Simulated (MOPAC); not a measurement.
# InSi2H6O2F (SMILES [F][In]([O][SiH3])[O][SiH3]): PM6-DH+

Aim: the adiabatic ionisation energy of InSi2H6O2F at PM6-DH+, from 2 runs. 

The calculation is run with MOPAC 23.2.5.

7 further runs of the same task are left out: 1 that didn't finish, 6 set aside as unsound or not needed.

## Step 1: The system as given

The species is InSi2H6O2F (12 atoms), meant as a singlet with charge 0. SMILES: `[F][In]([O][SiH3])[O][SiH3]`. All atoms were displaced at random from a relaxed shape. The run starts from this shape.

Bond lengths: F1–In2 1.929 Å, In2–O3 1.938 Å, O3–Si4 1.663 Å, In2–O5 1.959 Å, O5–Si6 1.641 Å, Si4–H7 1.485 Å, Si4–H8 1.487 Å, Si4–H9 1.474 Å, Si6–H10 1.490 Å, Si6–H11 1.484 Å, Si6–H12 1.481 Å. Some angles: F1–In2–O3 119.3°, F1–In2–O5 118.3°, O3–In2–O5 122.4°, In2–O3–Si4 135.0°, In2–O5–Si6 135.0°, O3–Si4–H7 107.0°, O3–Si4–H8 110.1°, O3–Si4–H9 110.2°, O5–Si6–H10 107.5°, O5–Si6–H11 110.7°.

## Step 2: A geometry optimisation at PM6-DH+

Contents of mol.mop:

```
PM6-DH+ SINGLET DISP GNORM=0.05 PRECISE GRADIENTS CYCLES=300 AUX(PRECISION=6) THREADS=1
FH6InO2Si2, PM6-DH+
[F][In]([O][SiH3])[O][SiH3]
F     -1.920344 1    -0.281637 1    -1.005390 1
In    -0.230563 1    -0.036355 1    -0.107943 1
O      0.130375 1    -1.025070 1     1.519866 1
Si    -0.700858 1    -2.145554 1     2.424984 1
O      1.061766 1     1.213631 1    -0.886350 1
Si     1.081992 1     2.188934 1    -2.206063 1
H      0.177803 1    -2.523749 1     3.560190 1
H     -1.020398 1    -3.337535 1     1.596240 1
H     -1.947530 1    -1.556259 1     2.945442 1
H      2.388347 1     2.906065 1    -2.214522 1
H     -0.017588 1     3.183443 1    -2.139858 1
H      0.939514 1     1.410924 1    -3.458256 1
```

Run with:

```
$ mopac mol.mop
```

mol.out:

```text
MOPAC v23.2.5
PM6-DH+ CALCULATION RESULTS

 *  PM6-DH+    - CORRECT DISPERSION AND HYDROGEN BOND TERMS USING PM6-DH+
 *  SINGLET    - SPIN STATE DEFINED AS A SINGLET
 *  PRECISE    - TIGHTER CRITERIA TO BE USED
 *  THREADS=1  - MULTI-THREADING NOT USED
 *  CYCLES=    - DO A MAXIMUM OF 300 STEPS
 *  GNORM      - EXIT WHEN GRADIENT NORM DROPS BELOW 0.050
 *  AUX        - OUTPUT AUXILIARY INFORMATION
 *  GRADIENTS  - ALL GRADIENTS TO BE PRINTED
 *  DISP       - PRINT DISPERSION AND HYDROGEN BOND ENERGIES
PM6-DH+ SINGLET DISP GNORM=0.05 PRECISE GRADIENTS CYCLES=300 AUX(PRECISION=6) THREADS=1
 FH6InO2Si2, PM6-DH+
 [F][In]([O][SiH3])[O][SiH3]
   ATOM   CHEMICAL          X               Y               Z
  NUMBER   SYMBOL      (ANGSTROMS)     (ANGSTROMS)     (ANGSTROMS)

     1       F         -1.92034400  *  -0.28163700  *  -1.00539000  *
     2      In         -0.23056300  *  -0.03635500  *  -0.10794300  *
     3       O          0.13037500  *  -1.02507000  *   1.51986600  *
     4      Si         -0.70085800  *  -2.14555400  *   2.42498400  *
     5       O          1.06176600  *   1.21363100  *  -0.88635000  *
     6      Si          1.08199200  *   2.18893400  *  -2.20606300  *
     7       H          0.17780300  *  -2.52374900  *   3.56019000  *
     8       H         -1.02039800  *  -3.33753500  *   1.59624000  *
     9       H         -1.94753000  *  -1.55625900  *   2.94544200  *
    10       H          2.38834700  *   2.90606500  *  -2.21452200  *
    11       H         -0.01758800  *   3.18344300  *  -2.13985800  *
    12       H          0.93951400  *   1.41092400  *  -3.45825600  *

          CARTESIAN COORDINATES

    NO.       ATOM           X           Y           Z

     1         F         -1.9203     -0.2816     -1.0054
     2        In         -0.2306     -0.0364     -0.1079
     3         O          0.1304     -1.0251      1.5199
     4        Si         -0.7009     -2.1456      2.4250
     5         O          1.0618      1.2136     -0.8863
     6        Si          1.0820      2.1889     -2.2061
     7         H          0.1778     -2.5237      3.5602
     8         H         -1.0204     -3.3375      1.5962
     9         H         -1.9475     -1.5563      2.9454
    10         H          2.3883      2.9061     -2.2145
    11         H         -0.0176      3.1834     -2.1399
    12         H          0.9395      1.4109     -3.4583

 "Third-Generation Hydrogen-Bonding Corrections for Semiempirical QM Methods and Force Fields"

           Empirical Formula: H6 O2 F In Si2  =    12 atoms

      MOLECULAR POINT GROUP   :   C2v

 SINGLET STATE CALCULATION

      RHF CALCULATION, NO. OF DOUBLY OCCUPIED LEVELS = 18

          Geometry optimization using EF

          *********************************************
          *                                           *
          *                 WARNING                   *
          *                                           *
          *********************************************

          Dispersion parameters missing for Indium
          Dispersion parameters missing for Silicon

          *********************************************
          *                                           *
          *              END OF WARNING               *
          *                                           *
          *********************************************

          DIAGONAL MATRIX USED AS START HESSIAN

 CYCLE:     1 TIME:   0.012 TIME LEFT:  2.00D  GRAD.:    96.036 HEAT: -172.6636
 CYCLE:     2 TIME:   0.008 TIME LEFT:  2.00D  GRAD.:   123.991 HEAT: -172.6972
 CYCLE:     3 TIME:   0.020 TIME LEFT:  2.00D  GRAD.:    38.712 HEAT: -177.7597
 CYCLE:     4 TIME:   0.020 TIME LEFT:  2.00D  GRAD.:    20.857 HEAT: -178.8365
 CYCLE:     5 TIME:   0.016 TIME LEFT:  2.00D  GRAD.:    15.966 HEAT: -179.0617
 CYCLE:     6 TIME:   0.008 TIME LEFT:  2.00D  GRAD.:    13.203 HEAT: -179.3546
 CYCLE:     7 TIME:   0.008 TIME LEFT:  2.00D  GRAD.:    13.476 HEAT: -179.7222
 CYCLE:     8 TIME:   0.008 TIME LEFT:  2.00D  GRAD.:    27.118 HEAT: -179.7372
 CYCLE:     9 TIME:   0.012 TIME LEFT:  2.00D  GRAD.:    13.455 HEAT: -180.0930
 CYCLE:    10 TIME:   0.008 TIME LEFT:  2.00D  GRAD.:    11.367 HEAT: -180.3217
 CYCLE:    11 TIME:   0.008 TIME LEFT:  2.00D  GRAD.:     9.922 HEAT: -180.5968
 CYCLE:    12 TIME:   0.008 TIME LEFT:  2.00D  GRAD.:     9.682 HEAT: -180.8623
 CYCLE:    13 TIME:   0.008 TIME LEFT:  2.00D  GRAD.:     8.561 HEAT: -180.9850
 CYCLE:    14 TIME:   0.008 TIME LEFT:  2.00D  GRAD.:     9.055 HEAT: -181.1726
 CYCLE:    15 TIME:   0.012 TIME LEFT:  2.00D  GRAD.:    12.074 HEAT: -181.5370
 CYCLE:    16 TIME:   0.008 TIME LEFT:  2.00D  GRAD.:     9.975 HEAT: -181.6708
 CYCLE:    17 TIME:   0.008 TIME LEFT:  2.00D  GRAD.:    10.038 HEAT: -181.8751
 CYCLE:    18 TIME:   0.008 TIME LEFT:  2.00D  GRAD.:    13.873 HEAT: -182.1568
 CYCLE:    19 TIME:   0.008 TIME LEFT:  2.00D  GRAD.:    13.442 HEAT: -182.5467
 CYCLE:    20 TIME:   0.012 TIME LEFT:  2.00D  GRAD.:    12.554 HEAT: -182.7902
 CYCLE:    21 TIME:   0.008 TIME LEFT:  2.00D  GRAD.:    10.995 HEAT: -182.9704
 CYCLE:    22 TIME:   0.008 TIME LEFT:  2.00D  GRAD.:    13.384 HEAT: -183.3320
 CYCLE:    23 TIME:   0.008 TIME LEFT:  2.00D  GRAD.:    16.752 HEAT: -183.8212
 CYCLE:    24 TIME:   0.012 TIME LEFT:  2.00D  GRAD.:    16.740 HEAT: -184.6570
 CYCLE:    25 TIME:   0.008 TIME LEFT:  2.00D  GRAD.:    15.533 HEAT: -185.2564
 CYCLE:    26 TIME:   0.008 TIME LEFT:  2.00D  GRAD.:    21.058 HEAT: -185.6555
 CYCLE:    27 TIME:   0.012 TIME LEFT:  2.00D  GRAD.:    21.068 HEAT: -185.9296
 CYCLE:    28 TIME:   0.008 TIME LEFT:  2.00D  GRAD.:    11.099 HEAT: -186.3302
 CYCLE:    29 TIME:   0.008 TIME LEFT:  2.00D  GRAD.:    12.329 HEAT: -186.6281
 CYCLE:    30 TIME:   0.012 TIME LEFT:  2.00D  GRAD.:    11.282 HEAT: -186.8918
 CYCLE:    31 TIME:   0.008 TIME LEFT:  2.00D  GRAD.:     8.803 HEAT: -187.1255
 CYCLE:    32 TIME:   0.008 TIME LEFT:  2.00D  GRAD.:     7.837 HEAT: -187.2932
 CYCLE:    33 TIME:   0.012 TIME LEFT:  2.00D  GRAD.:     7.537 HEAT: -187.4934
 CYCLE:    34 TIME:   0.012 TIME LEFT:  2.00D  GRAD.:    11.141 HEAT: -187.6109
 CYCLE:    35 TIME:   0.008 TIME LEFT:  2.00D  GRAD.:     6.412 HEAT: -187.7780
 CYCLE:    36 TIME:   0.008 TIME LEFT:  2.00D  GRAD.:     4.965 HEAT: -187.8597
 CYCLE:    37 TIME:   0.008 TIME LEFT:  2.00D  GRAD.:     4.198 HEAT: -187.9563
 CYCLE:    38 TIME:   0.012 TIME LEFT:  2.00D  GRAD.:     3.633 HEAT: -188.0076
 CYCLE:    39 TIME:   0.008 TIME LEFT:  2.00D  GRAD.:     3.335 HEAT: -188.0419
 CYCLE:    40 TIME:   0.008 TIME LEFT:  2.00D  GRAD.:     1.962 HEAT: -188.0659
 CYCLE:    41 TIME:   0.008 TIME LEFT:  2.00D  GRAD.:     1.700 HEAT: -188.0754
 CYCLE:    42 TIME:   0.012 TIME LEFT:  2.00D  GRAD.:     1.521 HEAT: -188.0792
 CYCLE:    43 TIME:   0.008 TIME LEFT:  2.00D  GRAD.:     1.659 HEAT: -188.0842
 CYCLE:    44 TIME:   0.012 TIME LEFT:  2.00D  GRAD.:     1.667 HEAT: -188.0903
 CYCLE:    45 TIME:   0.008 TIME LEFT:  2.00D  GRAD.:     2.210 HEAT: -188.1021
 CYCLE:    46 TIME:   0.008 TIME LEFT:  2.00D  GRAD.:     2.152 HEAT: -188.1115
 CYCLE:    47 TIME:   0.012 TIME LEFT:  2.00D  GRAD.:     2.152 HEAT: -188.1238
 CYCLE:    48 TIME:   0.008 TIME LEFT:  2.00D  GRAD.:     1.989 HEAT: -188.1401
 CYCLE:    49 TIME:   0.008 TIME LEFT:  2.00D  GRAD.:     1.618 HEAT: -188.1512
 CYCLE:    50 TIME:   0.012 TIME LEFT:  2.00D  GRAD.:     1.611 HEAT: -188.1647
 CYCLE:    51 TIME:   0.008 TIME LEFT:  2.00D  GRAD.:     0.988 HEAT: -188.1676
 CYCLE:    52 TIME:   0.012 TIME LEFT:  2.00D  GRAD.:     0.911 HEAT: -188.1704
 CYCLE:    53 TIME:   0.008 TIME LEFT:  2.00D  GRAD.:     0.756 HEAT: -188.1714
 CYCLE:    54 TIME:   0.008 TIME LEFT:  2.00D  GRAD.:     0.602 HEAT: -188.1726
 CYCLE:    55 TIME:   0.008 TIME LEFT:  2.00D  GRAD.:     0.425 HEAT: -188.1734
 CYCLE:    56 TIME:   0.008 TIME LEFT:  2.00D  GRAD.:     0.321 HEAT: -188.1740
 CYCLE:    57 TIME:   0.012 TIME LEFT:  2.00D  GRAD.:     0.273 HEAT: -188.1745
 CYCLE:    58 TIME:   0.008 TIME LEFT:  2.00D  GRAD.:     0.206 HEAT: -188.1746
 CYCLE:    59 TIME:   0.008 TIME LEFT:  2.00D  GRAD.:     0.220 HEAT: -188.1747
 CYCLE:    60 TIME:   0.008 TIME LEFT:  2.00D  GRAD.:     0.119 HEAT: -188.1748
 CYCLE:    61 TIME:   0.008 TIME LEFT:  2.00D  GRAD.:     0.102 HEAT: -188.1749
 CYCLE:    62 TIME:   0.008 TIME LEFT:  2.00D  GRAD.:     0.119 HEAT: -188.1749
 CYCLE:    63 TIME:   0.008 TIME LEFT:  2.00D  GRAD.:     0.135 HEAT: -188.1750
 CYCLE:    64 TIME:   0.008 TIME LEFT:  2.00D  GRAD.:     0.223 HEAT: -188.1751
 CYCLE:    65 TIME:   0.008 TIME LEFT:  2.00D  GRAD.:     0.200 HEAT: -188.1751
 CYCLE:    66 TIME:   0.008 TIME LEFT:  2.00D  GRAD.:     0.264 HEAT: -188.1753
 CYCLE:    67 TIME:   0.012 TIME LEFT:  2.00D  GRAD.:     0.165 HEAT: -188.1754
 CYCLE:    68 TIME:   0.008 TIME LEFT:  2.00D  GRAD.:     0.095 HEAT: -188.1755
 CYCLE:    69 TIME:   0.008 TIME LEFT:  2.00D  GRAD.:     0.058 HEAT: -188.1755
 CYCLE:    70 TIME:   0.008 TIME LEFT:  2.00D  GRAD.:     0.046 HEAT: -188.1755

     GRADIENT =  0.04596 IS LESS THAN CUTOFF =  0.05000

 -------------------------------------------------------------------------------
 PM6-DH+ SINGLET DISP GNORM=0.05 PRECISE GRADIENTS CYCLES=300 AUX(PRECISION=6) THREADS=1
 FH6InO2Si2, PM6-DH+
 [F][In]([O][SiH3])[O][SiH3]

     GEOMETRY OPTIMISED USING EIGENVECTOR FOLLOWING (EF).
     SCF FIELD WAS ACHIEVED

                              PM6-DH+ CALCULATION

          FINAL HEAT OF FORMATION =       -188.17549 KCAL/MOL =    -787.32624 KJ/MOL

          TOTAL ENERGY            =     -30877.17776 KCAL/MOL = ELECTRONIC ENERGY + CORE-CORE REPULSION
          ENERGY OF ATOMS         =      30689.27867 KCAL/MOL
                              SUM =       -187.89909 KCAL/MOL
          DISPERSION ENERGY       =         -0.27639 KCAL/MOL
                              SUM =       -188.17549 KCAL/MOL = FINAL HEAT OF FORMATION

          TOTAL ENERGY            =      -1338.96116 EV
          ELECTRONIC ENERGY       =      -3564.83363 EV
          CORE-CORE REPULSION     =       2225.87247 EV
          COSMO AREA              =        195.89 SQUARE ANGSTROMS
          COSMO VOLUME            =        189.23 CUBIC ANGSTROMS

          GRADIENT NORM           =          0.04596          =       0.01327 PER ATOM
          IONIZATION POTENTIAL    =         11.024921 EV
          HOMO LUMO ENERGIES (EV) =        -11.025 -1.964
          NO. OF FILLED LEVELS    =         18
          MOLECULAR WEIGHT        =        228.0356         POINT GROUP:  Cs

          MOLECULAR DIMENSIONS (Angstroms)

            Atom       Atom       Distance
            H    11    H     8     8.01425
            F     1    H     7     5.41010
            H    12    H     9     4.37978

          SCF CALCULATIONS        =         74

          WALL-CLOCK TIME         =      0.656 SECONDS
          COMPUTATION TIME        =      0.655 SECONDS

       FINAL  POINT  AND  DERIVATIVES

   PARAMETER     ATOM    TYPE            VALUE        GRADIENT
      1          1  F    CARTESIAN X    -2.418705      0.007672  KCAL/ANGSTROM
      2          1  F    CARTESIAN Y    -0.577697      0.001291  KCAL/ANGSTROM
      3          1  F    CARTESIAN Z    -1.463497      0.001877  KCAL/ANGSTROM
      4          2 In    CARTESIAN X    -0.778794     -0.014607  KCAL/ANGSTROM
      5          2 In    CARTESIAN Y    -0.180685     -0.003076  KCAL/ANGSTROM
      6          2 In    CARTESIAN Z    -0.460646     -0.005179  KCAL/ANGSTROM
      7          3  O    CARTESIAN X    -0.358300     -0.005705  KCAL/ANGSTROM
      8          3  O    CARTESIAN Y    -1.092140     -0.005218  KCAL/ANGSTROM
      9          3  O    CARTESIAN Z     1.282447      0.001339  KCAL/ANGSTROM
     10          4 Si    CARTESIAN X    -0.029562     -0.001724  KCAL/ANGSTROM
     11          4 Si    CARTESIAN Y    -1.821430      0.019971  KCAL/ANGSTROM
     12          4 Si    CARTESIAN Z     2.665297      0.010087  KCAL/ANGSTROM
     13          5  O    CARTESIAN X     0.567650      0.018110  KCAL/ANGSTROM
     14          5  O    CARTESIAN Y     1.158550     -0.005945  KCAL/ANGSTROM
     15          5  O    CARTESIAN Z    -1.123587     -0.013585  KCAL/ANGSTROM
     16          6 Si    CARTESIAN X     1.632091      0.008846  KCAL/ANGSTROM
     17          6 Si    CARTESIAN Y     2.224440      0.007331  KCAL/ANGSTROM
     18          6 Si    CARTESIAN Z    -1.655549      0.003253  KCAL/ANGSTROM
     19          7  H    CARTESIAN X     1.375974      0.007365  KCAL/ANGSTROM
     20          7  H    CARTESIAN Y    -1.587717     -0.003495  KCAL/ANGSTROM
     21          7  H    CARTESIAN Z     2.991567     -0.000764  KCAL/ANGSTROM
     22          8  H    CARTESIAN X    -0.286313     -0.002747  KCAL/ANGSTROM
     23          8  H    CARTESIAN Y    -3.251101      0.002226  KCAL/ANGSTROM
     24          8  H    CARTESIAN Z     2.500151     -0.007675  KCAL/ANGSTROM
     25          9  H    CARTESIAN X    -0.898507      0.000971  KCAL/ANGSTROM
     26          9  H    CARTESIAN Y    -1.258245     -0.011857  KCAL/ANGSTROM
     27          9  H    CARTESIAN Z     3.697249      0.009412  KCAL/ANGSTROM
     28         10  H    CARTESIAN X     2.853030     -0.010343  KCAL/ANGSTROM
     29         10  H    CARTESIAN Y     2.098009     -0.002391  KCAL/ANGSTROM
     30         10  H    CARTESIAN Z    -0.861936      0.003431  KCAL/ANGSTROM
     31         11  H    CARTESIAN X     1.056064     -0.002380  KCAL/ANGSTROM
     32         11  H    CARTESIAN Y     3.559615      0.002019  KCAL/ANGSTROM
     33         11  H    CARTESIAN Z    -1.504893      0.000849  KCAL/ANGSTROM
     34         12  H    CARTESIAN X     1.903228     -0.005459  KCAL/ANGSTROM
     35         12  H    CARTESIAN Y     1.936454     -0.000856  KCAL/ANGSTROM
     36         12  H    CARTESIAN Z    -3.062928     -0.003045  KCAL/ANGSTROM

   ATOM   CHEMICAL          X               Y               Z
  NUMBER   SYMBOL      (ANGSTROMS)     (ANGSTROMS)     (ANGSTROMS)

     1       F         -2.41870482  *  -0.57769740  *  -1.46349713  *
     2      In         -0.77879429  *  -0.18068466  *  -0.46064595  *
     3       O         -0.35829979  *  -1.09213955  *   1.28244695  *
     4      Si         -0.02956158  *  -1.82142975  *   2.66529745  *
     5       O          0.56765042  *   1.15855017  *  -1.12358693  *
     6      Si          1.63209122  *   2.22443950  *  -1.65554885  *
     7       H          1.37597396  *  -1.58771653  *   2.99156681  *
     8       H         -0.28631327  *  -3.25110133  *   2.50015087  *
     9       H         -0.89850736  *  -1.25824460  *   3.69724882  *
    10       H          2.85303044  *   2.09800898  *  -0.86193550  *
    11       H          1.05606441  *   3.55961547  *  -1.50489337  *
    12       H          1.90322842  *   1.93645394  *  -3.06292810  *

                             CARTESIAN COORDINATES

   1    F       -2.418704822    -0.577697398    -1.463497133
   2   In       -0.778794289    -0.180684655    -0.460645952
   3    O       -0.358299791    -1.092139551     1.282446946
   4   Si       -0.029561576    -1.821429754     2.665297450
   5    O        0.567650420     1.158550173    -1.123586932
   6   Si        1.632091220     2.224439500    -1.655548845
   7    H        1.375973963    -1.587716533     2.991566807
   8    H       -0.286313266    -3.251101329     2.500150870
   9    H       -0.898507360    -1.258244602     3.697248817
  10    H        2.853030436     2.098008984    -0.861935504
  11    H        1.056064413     3.559615473    -1.504893366
  12    H        1.903228415     1.936453942    -3.062928097

           Empirical Formula: H6 O2 F In Si2  =    12 atoms

      MOLECULAR POINT GROUP   :   Cs

                  EIGENVALUES
 -40.77902 -28.57484 -28.40373 -19.93247 -19.49975 -16.33101 -16.28297 -15.95746
 -15.49100 -15.24695 -14.64118 -14.32099 -14.25953 -14.04886 -11.06722 -11.03926
 -11.02709 -11.02492  -1.96372  -0.80322   0.01180   0.03753   0.54756   0.60730
   0.97558   0.97599   0.97839   0.97981   2.24691   2.28063   2.31458   2.31920
   3.42727   3.46627   4.91668   4.91714   4.93752   4.93844   5.30053   5.33496

              NET ATOMIC CHARGES AND DIPOLE CONTRIBUTIONS

  ATOM NO.   TYPE          CHARGE      No. of ELECS.   s-Pop       p-Pop       d-Pop
    1          F          -0.267280        7.2673     1.97904     5.28824
    2         In           1.141466        1.8585     0.76515     1.09338
    3          O          -0.632576        6.6326     1.63929     4.99329
    4         Si           0.238668        3.7613     1.15590     1.65582     0.94961
    5          O          -0.632557        6.6326     1.63929     4.99327
    6         Si           0.238652        3.7613     1.15590     1.65580     0.94965
    7          H          -0.013253        1.0133     1.01325
    8          H          -0.014778        1.0148     1.01478
    9          H          -0.015147        1.0151     1.01515
   10          H          -0.013215        1.0132     1.01321
   11          H          -0.015172        1.0152     1.01517
   12          H          -0.014807        1.0148     1.01481
 DIPOLE           X         Y         Z       TOTAL
 POINT-CHG.    -0.359    -0.096    -0.227     0.435
 HYBRID        -0.301    -0.065    -0.177     0.355
 SUM           -0.660    -0.161    -0.404     0.790

          ATOMIC ORBITAL ELECTRON POPULATIONS

     Atom    s        px        py        pz      x^2-y^2     xz        z^2       yz        xy
    1  F   1.97904   1.51778   1.95837   1.81210
    2 In   0.76515   0.44041   0.26420   0.38878
    3  O   1.63929   1.77883   1.71160   1.50286
    4 Si   1.15590   0.66735   0.59978   0.38868   0.28584   0.24121   0.21915   0.13939   0.06402
    5  O   1.63929   1.62140   1.61888   1.75299
    6 Si   1.15590   0.51095   0.50700   0.63785   0.27630   0.20098   0.25564   0.06957   0.14716
    7  H   1.01325
    8  H   1.01478
    9  H   1.01515
   10  H   1.01321
   11  H   1.01517
   12  H   1.01481

 *                    *
 * JOB ENDED NORMALLY *
 *                    *

 TOTAL JOB TIME:             0.66 SECONDS

 == MOPAC DONE ==
```

Wall time 0.68 s (1 thread of Arm Neoverse N1, shared host).

Steps, from the record of the run:

| step | energy from the first frame kept (eV) | largest force (eV/Å) |
| --- | --- | --- |
| 0 | 0.0000 | 2.8980 |
| 3 | -0.2677 | 0.5246 |
| 6 | -0.3061 | 0.2448 |
| 9 | -0.3321 | 0.2531 |
| 12 | -0.3609 | 0.2140 |
| 15 | -0.3906 | 0.2251 |
| 18 | -0.4286 | 0.3790 |
| 21 | -0.4626 | 0.3478 |
| 24 | -0.5461 | 0.3223 |
| 27 | -0.5926 | 0.2344 |
| 30 | -0.6271 | 0.2011 |
| 33 | -0.6482 | 0.2604 |
| 36 | -0.6632 | 0.0897 |
| 39 | -0.6679 | 0.0374 |
| 42 | -0.6687 | 0.0313 |
| 45 | -0.6699 | 0.0427 |
| 48 | -0.6716 | 0.0331 |
| 51 | -0.6724 | 0.0187 |
| 54 | -0.6726 | 0.0087 |
| 57 | -0.6726 | 0.0041 |
| 60 | -0.6726 | 0.0023 |
| 63 | -0.6726 | 0.0050 |
| 66 | -0.6727 | 0.0031 |
| 69 | -0.6727 | 0.0010 |

After the run. Bond lengths: F1–In2 1.963 Å, In2–O3 2.011 Å, O3–Si4 1.598 Å, In2–O5 2.011 Å, O5–Si6 1.598 Å, Si4–H7 1.462 Å, Si4–H8 1.462 Å, Si4–H9 1.462 Å, Si6–H10 1.462 Å, Si6–H11 1.462 Å, Si6–H12 1.462 Å. Some angles: F1–In2–O3 121.7°, F1–In2–O5 121.7°, O3–In2–O5 116.6°, In2–O3–Si4 179.7°, In2–O5–Si6 179.7°, O3–Si4–H7 108.5°, O3–Si4–H8 108.2°, O3–Si4–H9 108.2°, O5–Si6–H10 108.5°, O5–Si6–H11 108.2°.

[end of part 1 of 2]
